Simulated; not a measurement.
**GeH4Cl radical (built from SMILES Cl.[GeH3]): search for a transition state**

Wanted: the transition state of a hydrogen abstraction (form H1–Ge3 and break H1–Cl2). The guess is relaxed with those distances held, a saddle search follows, and vibrations and two downhill relaxations check it.

The runs use an electronic-structure code, Gaussian basis; PBE0-D4, def2-SVP first, then def2-TZVP.

173 further runs of the same task are left out: 2 that didn't finish, 171 set aside as unsound or not needed.

### 1 The starting structure

The guess: 6 atoms, charge 0, spin multiplicity 2.

Atoms are counted from 1 here; the program's logs count them from 0.

Bond lengths: Ge3–H4 1.703 Å, Ge3–H5 1.556 Å, Ge3–H6 1.553 Å. Angles: H4–Ge3–H5 98.1°, H4–Ge3–H6 99.4°, H5–Ge3–H6 103.1°.

Coordinates:

```csv
atom,x (Å),y (Å),z (Å)
H1,-0.5366,0.2103,0.7692
Cl2,-1.8366,-0.7798,0.1370
Ge3,1.1295,0.2690,-0.3291
H4,0.3160,0.7304,1.0938
H5,0.1029,0.8239,-1.3576
H6,0.8248,-1.2539,-0.3135
```

Distances that are to change: H1–Ge3 2.00 Å, H1–Cl2 1.75 Å.

### 2 Constrained relaxation of the guess

Contents of hold/in.yaml:

```yaml
crystal:
  periodic: [false, false, false]
  atoms:
    - {symbol: H, position_ang: [-0.536600, 0.210300, 0.769200]}
    - {symbol: Cl, position_ang: [-1.836600, -0.779800, 0.137000]}
    - {symbol: Ge, position_ang: [1.129500, 0.269000, -0.329100]}
    - {symbol: H, position_ang: [0.316000, 0.730400, 1.093800]}
    - {symbol: H, position_ang: [0.102900, 0.823900, -1.357600]}
    - {symbol: H, position_ang: [0.824800, -1.253900, -0.313500]}
basis:
  gaussian: {orbitals: def2-SVP}
magnetization: {spin_polarized: true, initial_magnetization: 1}
hamiltonian: {xc: pbe0, dispersion: d4}
relax: {f_tol: 0.04, max_steps: 150, escape_saddle: false, constraints: [{distance: [0, 2]}, {distance: [0, 1]}]}
```

The run is started by

```
dft run in.yaml --threads 4 --pin off --events-out ev --progress --plain --max-ram 9574MiB
```

After this run come: A starting Hessian; Saddle search in the small basis; Saddle search in triple zeta; Checking the order of the point; Relaxing after a step of 0.30 Å one way along the mode; Relaxing after a step of 0.30 Å the other way along the mode.

What does the calculation give? Wanted: imaginary mode; barrier from the start side; barrier from the end side; energy of the step; pairs that change; zero-point energy at the saddle.

As calculated:

```
                       quantity                                                                     value
                 imaginary mode                                                                 753i cm⁻¹
    barrier from the start side                                                             36.0 kcal/mol
      barrier from the end side                                                             13.2 kcal/mol
             energy of the step                                                            +22.7 kcal/mol
              pairs that change  H1–H4 formed, Cl2–H5 formed, H1–Cl2 broken, Ge3–H4 broken, Ge3–H5 broken
zero-point energy at the saddle                                                                  0.737 eV
```

The point has a single imaginary mode (753i cm⁻¹), as a transition state must. The two relaxations don't end on the planned structures: the search found another step. At PBE0-D4/def2-TZVP the electronic barrier is 36.0 kcal/mol, about 61 kT at 298 K, and the step runs 22.7 kcal/mol uphill. These are plain relaxations, not an intrinsic reaction coordinate.

Cost: 179 of the runs behind this (inputs of 2 to 6 atoms) took 0.1 to 76 s of wall time each (median 1.2 s), on 4 threads of Arm Neoverse N1. Among them: PBE0-D4/def2-TZVP relaxation (5 runs, 2 to 4 atoms), 0.25 to 2.9 s each; PBE0-D4/def2-SVP (5 runs, 6 atoms), 1.3 to 38 s each; PBE0-D4/def2-TZVP vibrational analysis (8 runs, 2 to 6 atoms), 0.3 to 55 s each; PBE0-D4/def2-TZVP (2 runs, 6 atoms), 59 to 76 s each. Each time covers all that its run computed. The hosts were shared with other jobs. The program was a development build.
